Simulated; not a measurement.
# TlF: the cost of one run

Computed with an electronic-structure code (DFT PBE, scalar-relativistic, plane waves, PAW, unless a step's input says otherwise).

1 further run of the same task is left out (it didn't finish).

## 1. Starting point

The structure is cubic, space group Pm-3m (No. 221). Conventional cell: a = 3.812 Å, b = 3.812 Å, c = 3.812 Å, α = 90.00°, β = 90.00°, γ = 90.00°. Around Tl (site symmetry m-3m) lie 8 F at 3.30 Å. F (site symmetry m-3m) is surrounded by 8 Tl at 3.30 Å.

Coordinates:

```cif
data_structure
_symmetry_space_group_name_H-M 'Pm-3m'
_symmetry_Int_Tables_number 221
_cell_length_a 3.8120
_cell_length_b 3.8120
_cell_length_c 3.8120
_cell_angle_alpha 90.000
_cell_angle_beta 90.000
_cell_angle_gamma 90.000
_cell_volume 55.39
loop_
_atom_site_label
_atom_site_type_symbol
_atom_site_symmetry_multiplicity
_atom_site_Wyckoff_symbol
_atom_site_fract_x
_atom_site_fract_y
_atom_site_fract_z
_atom_site_occupancy
Tl1 Tl 1 b 0.50000 0.50000 0.50000 1
F1 F 1 a 0.00000 0.00000 0.00000 1
```

The cell is invented: species swapped into a database cell of GdMg (Pm-3m, No. 221), with Tl on the Gd sites and F on the Mg sites. The dimensions are guesses.

## 2. The guess as it stands, on a coarse mesh

File input.yaml:

```yaml
crystal:
  lattice:
    - [3.8119559, 0.0, 0.0]
    - [0.0, 3.8119559, 0.0]
    - [0.0, 0.0, 3.8119559]
  atoms:
    - { symbol: Tl, position: [0.5, 0.5, 0.5] }
    - { symbol: F, position: [0.0, 0.0, 0.0] }
basis:
  ecutwfc: 420
kpoints:
  mp_grid: { grid: [4, 4, 4] }
hamiltonian:
  xc: pbe
scf:
  occupations: { method: gaussian, width: 0.1 }
  lower_state_search: "off"
output:
  forces: true
  stress: true
  eigenvalues: true
```

Command:

```console
> dft run input.yaml --threads 1 --pin off --max-ram 2048MiB --backend cpu --events-out ev --progress --plain --runs-dir out
```

What time and memory should one allow on 1 thread of Arm Neoverse N1, shared host?

About 1.4 s, with a peak of 0.33 GiB.
